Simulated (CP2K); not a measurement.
# GFN2-xTB run of GaH2ClO (SMILES [OH][GaH][Cl]), part 2 of 2

CP2K 2026.2. The steps go on from the part before.

### 3 The doublet cation at the same level

job.inp

```
&GLOBAL
   PROJECT job
   RUN_TYPE ENERGY
   PRINT_LEVEL MEDIUM
&END GLOBAL
&FORCE_EVAL
   METHOD QUICKSTEP
   &DFT
      CHARGE 1
      MULTIPLICITY 2
      UNRESTRICTED_KOHN_SHAM T
      ! Quickstep
      &QS
         METHOD XTB
         EPS_DEFAULT 1.0E-10
         &XTB
            GFN_TYPE TBLITE
            &TBLITE
               METHOD GFN2
            &END TBLITE
            CHECK_ATOMIC_CHARGES F
         &END XTB
      &END QS
      &POISSON
         PERIODIC NONE
         POISSON_SOLVER ANALYTIC
      &END POISSON
      ! self-consistent field
      &SCF
         SCF_GUESS ATOMIC
         EPS_SCF 1.0E-06
         MAX_SCF 150
         ADDED_MOS 4
         &DIAGONALIZATION
            ALGORITHM STANDARD
         &END DIAGONALIZATION
         &MIXING
            METHOD DIRECT_P_MIXING
            ALPHA 0.4
         &END MIXING
         &SMEAR ON
            METHOD FERMI_DIRAC
            ELECTRONIC_TEMPERATURE [K] 300
            FIXED_MAGNETIC_MOMENT 1.0
         &END SMEAR
      &END SCF
      ! extra output
      &PRINT
         &MOMENTS
            PERIODIC F
            REFERENCE COM
            MAX_MOMENT 1
         &END MOMENTS
         &MO ON
            ENERGIES T
            OCCUPATION_NUMBERS T
            NDIGITS 6
            &EACH
               QS_SCF 0
            &END EACH
            ADD_LAST NUMERIC
         &END MO
         &HIRSHFELD OFF
         &END HIRSHFELD
      &END PRINT
   &END DFT
   ! atoms, cell and kinds
   &SUBSYS
      &CELL
         ABC 15.1 15.2 13.1
         PERIODIC NONE
      &END CELL
      &COORD
         SCALED T
         O    0.43014238   0.55092105   0.46656107
         Ga   0.53758609   0.53066447   0.51565267
         Cl   0.56788411   0.39482895   0.54301145
         H    0.39571192   0.49843421   0.45698855
         H    0.60428808   0.60517105   0.53708015
      &END COORD
   &END SUBSYS
&END FORCE_EVAL
```

The run is started by

```sh
OMP_NUM_THREADS=1 cp2k.psmp job.inp > job.out
```

The log of the run:

```text
CP2K| version string:                                       CP2K version 2026.2
 CP2K| Input file name                                                   job.inp

 GLOBAL| Basis set file name                                           BASIS_SET
 GLOBAL| Potential file name                                           POTENTIAL
 GLOBAL| Coordinate file name                                      __STD_INPUT__
 GLOBAL| Method name                                                        CP2K
 GLOBAL| Project name                                                        job
 GLOBAL| Run type                                                         ENERGY
 GLOBAL| FFT library                                                       FFTW3
 GLOBAL| Diagonalization library                                       ScaLAPACK
 GLOBAL| Global print level                                               MEDIUM
 GLOBAL| Total number of message passing processes                             1
 GLOBAL| Number of threads for this process                                    1
 GLOBAL| CPU model name                                                  UNKNOWN

 CELL| Volume [angstrom^3]:                                          3006.712000
 CELL| Vector a [angstrom]:      15.100     0.000     0.000   |a| =    15.100000
 CELL| Vector b [angstrom]:       0.000    15.200     0.000   |b| =    15.200000
 CELL| Vector c [angstrom]:       0.000     0.000    13.100   |c| =    13.100000
 CELL| Angle (b,c), alpha [degree]:                                    90.000000
 CELL| Angle (a,c), beta  [degree]:                                    90.000000
 CELL| Angle (a,b), gamma [degree]:                                    90.000000
 CELL| Numerically orthorhombic:                                             YES
 CELL| Periodicity                                                          NONE

 GENERATE|  Preliminary Number of Bonds generated:                             0
 GENERATE|  Achieved consistency in connectivity generation.

                  #####   #####        #     #   #     #       #
                 #     # #     #      #    ##### #     #   # #####  ####
                 #     # #           #       #   ###   #       #   #    #
                 #     #  #####     #        #   #  #  #   #   #   ######
                 #   # #       #   #         #   #   # #   #   #   #
                 #    #  #     #  #          #   #  #  # # #   #    #   #
                  #### #  #####  #           #   ###   ##  #   #     ###

                                   GFN2-xTB
                                 Version 0.0

 xTB| Parameter file                                             xTB1_parameters
 xTB| Basis expansion STO-NG                                                   6
 xTB| Basis expansion STO-NG for Hydrogen                                      4
 xTB| Repulsive pair potential accuracy                               0.1000E-09
 xTB| Repulsive enhancement factor                                      0.000000
 xTB| Halogen interaction potential                                            T
 xTB| Halogen interaction potential cutoff radius                         20.000
 xTB| Nonbonded interactions                                                   F
 xTB| vdW potential type:                                              DFTD3(BJ)
 xTB| D3 Dispersion: Parameter                                         dftd3.dat
 xTB| Huckel constants ks kp kd                        1.850     2.250     2.000
 xTB| Huckel constants ksp k2sh                                  2.080     2.850
 xTB| Mataga-Nishimoto exponent                                            2.000
 xTB| Repulsion potential exponent                                         1.500
 xTB| Coordination number scaling kcn(s) kcn(p) kc     0.006    -0.003    -0.005
 xTB| Electronegativity scaling                                           -0.007
 xTB| Halogen potential scaling kxr kx2                          1.300     0.440
 xTB| SCC mixer:                                                       AUTO
 xTB| tblite accuracy:                                                 1.000E+00
 xTB| tblite SCC mixer damping:                                            0.400
 xTB| tblite SCC mixer iterations:                                           250
 xTB| tblite SCC mixer memory:                                               250
 xTB| tblite SCC mixer solver:                                         GVD
 xTB| tblite SCC mixer omega0:                                         1.000E-02
 xTB| tblite SCC mixer min weight:                                     1.000E+00
 xTB| tblite SCC mixer max weight:                                     1.000E+05
 xTB| tblite SCC mixer weight factor:                                  1.000E-02

 ATOMIC KIND INFORMATION

  1. Atomic kind: O                                     Number of atoms:       1

     Orbital Basis Set                                                 O _STO-4G

       Number of orbital shell sets:                                           2
       Number of orbital shells:                                               2
       Number of primitive Cartesian functions:                                8
       Number of Cartesian basis functions:                                    4
       Number of spherical basis functions:                                    4
       Norm type:                                                              3

     AE Potential information for                                         Oxygen
       Gaussian exponent of the core charge distribution:               3.753049
       Electronic configuration (s p d ...):                       2   4   0   0

[... 125 lines left out ...]
  Step     Update method      Time    Convergence         Total energy    Change
[... 36 lines left out ...]
  *** SCF run converged in    34 steps ***

  Core Hamiltonian energy:                                    -10.52116383199412
  Repulsive potential energy:                                   0.02769082832251
  Electrostatic energy:                                         0.14058985804160
  Self-consistent dispersion energy:                           -0.00179502389415
  Non-self consistent dispersion energy:                        0.00000050104148
  Correction for halogen bonding:                               0.00000000000000
  Electronic entropic energy:                                  -0.00085228494704
  Fermi energy:                                                -0.60765884945920

  Total energy:                                               -10.36042709821811
  Total energy (extrapolated to T->0):                        -10.36000095574459

 MULLIKEN POPULATION ANALYSIS

 # Atom  Element  Kind  Atomic population (alpha,beta)   Net charge  Spin moment
      1   O          1           3.278889     3.025697    -0.304586     0.253193
      2   Ga         2           1.340499     1.313596     0.345905     0.026903
      3   Cl         3           3.609127     3.113102     0.277772     0.496025
      4   H          4           0.289463     0.302289     0.408247    -0.012826
      5   H          4           0.482022     0.245316     0.272662     0.236706
 # Total charge and spin         9.000000     8.000000     1.000000

 TB_DIPOLE| Dipole type                                             non-periodic
 TB_DIPOLE| Ref. Point [Bohr]      15.17302214      14.20535416      12.79473073
 TB_DIPOLE| Moment [a.u.]           0.20713243      -0.01806122       0.08050359
 TB_DIPOLE| Moment [Debye]          0.52647807      -0.04590705       0.20461969
 TB_DIPOLE| Derivative [a.u.]       0.00000000       0.00000000       0.00000000

 MO| ALPHA EIGENVALUES AND OCCUPATION NUMBERS
 MO|
 MO|  Index      Eigenvalue [a.u.]        Eigenvalue [eV]             Occupation
 MO|      1              -1.290565             -35.118050               1.000000
 MO|      2              -0.919058             -25.008841               1.000000
 MO|      3              -0.839043             -22.831526               1.000000
[... 20 lines of this table left out ...]
 MO|     24               1.067167              29.039099               0.000000
 MO| Sum:                                                               9.000000
 MO| E(Fermi):           -0.534890 a.u.        -14.555095 eV
 MO| Band gap:            0.193370 a.u.          5.261877 eV

 MO| BETA EIGENVALUES AND OCCUPATION NUMBERS
 MO|
 MO|  Index      Eigenvalue [a.u.]        Eigenvalue [eV]             Occupation
 MO|      1              -1.273765             -34.660909               1.000000
 MO|      2              -0.908323             -24.716723               1.000000
 MO|      3              -0.831425             -22.624224               1.000000
[... 8 lines of this table left out ...]
 MO|     12              -0.281319              -7.655088               0.000000
 MO| Sum:                                                               8.000000
 MO| E(Fermi):           -0.680428 a.u.        -18.515381 eV

 ENERGY| Total FORCE_EVAL ( QS ) energy [hartree]            -10.360427098218105

 MEMORY| Estimated peak process memory [MiB]                                 140

 -------------------------------------------------------------------------------
 ----                             MULTIGRID INFO                            ----
 -------------------------------------------------------------------------------
 total grid count     :          1122              cutoff [a.u.]            1.00

 -------------------------------------------------------------------------------
 -                                                                             -
 -                                T I M I N G                                  -
 -                                                                             -
 -------------------------------------------------------------------------------
 SUBROUTINE                       CALLS  ASD         SELF TIME        TOTAL TIME
                                MAXIMUM       AVERAGE  MAXIMUM  AVERAGE  MAXIMUM
 CP2K                                 1  1.0    0.002    0.002    0.075    0.075
 qs_energies                          1  2.0    0.000    0.000    0.069    0.069
 scf_env_do_scf                       1  3.0    0.000    0.000    0.066    0.066
 scf_env_do_scf_inner_loop           34  4.0    0.005    0.005    0.066    0.066
 qs_scf_new_mos                      34  5.0    0.000    0.000    0.050    0.050
 calculate_dm_sparse                 70  6.0    0.000    0.000    0.028    0.028
 cp_dbcsr_plus_fm_fm_t               70  7.0    0.000    0.000    0.028    0.028
 dbcsr_multiply_generic              70  8.0    0.001    0.001    0.021    0.021
 make_m2s                           140  9.0    0.001    0.001    0.012    0.012
 copy_dbcsr_to_fm                   136  6.5    0.001    0.001    0.010    0.010
 qs_diis_b_step                      33  6.0    0.000    0.000    0.009    0.009
 dbcsr_complete_redistribute        275  8.2    0.004    0.004    0.008    0.008
 qs_ks_update_qs_env                 34  5.0    0.000    0.000    0.007    0.007
 rebuild_ks_matrix                   34  6.0    0.000    0.000    0.007    0.007
 build_tblite_ks_matrix              34  7.0    0.005    0.005    0.007    0.007
 -------------------------------------------------------------------------------

 -------------------------------------------------------------------------------
```

It took 0.26 s on 1 thread of Arm Neoverse V2, shared host.

### 4 Results

The summary covers parts 1 to 2.

At GFN2-xTB:

```
                                                  quantity         value
                             singlet GaH2ClO: total energy  -10.92450 Eh
singlet GaH2ClO: dipole moment (from atomic charges alone)        0.10 D
                              singlet GaH2ClO: HOMO energy     -12.16 eV
                              singlet GaH2ClO: LUMO energy      -7.44 eV
                            singlet GaH2ClO: HOMO–LUMO gap       4.72 eV
                        singlet GaH2ClO: dispersion energy  -5.61 kJ/mol
                              doublet cation: total energy  -10.36043 Eh
        doublet cation: HOMO energy (highest over α and β)     -18.56 eV
         doublet cation: LUMO energy (lowest over α and β)     -18.47 eV
                         doublet cation: dispersion energy  -4.71 kJ/mol
        vertical ionisation energy (to the doublet cation)     15.349 eV
```

**Reading.** The vertical ionisation energy comes to 15.35 eV (354 kcal/mol). No empirical shift is applied, and without it xTB methods put this difference several eV too high. The dipole (singlet GaH2ClO) comes from point charges on the atoms alone, without atomic dipoles, so it is partial.
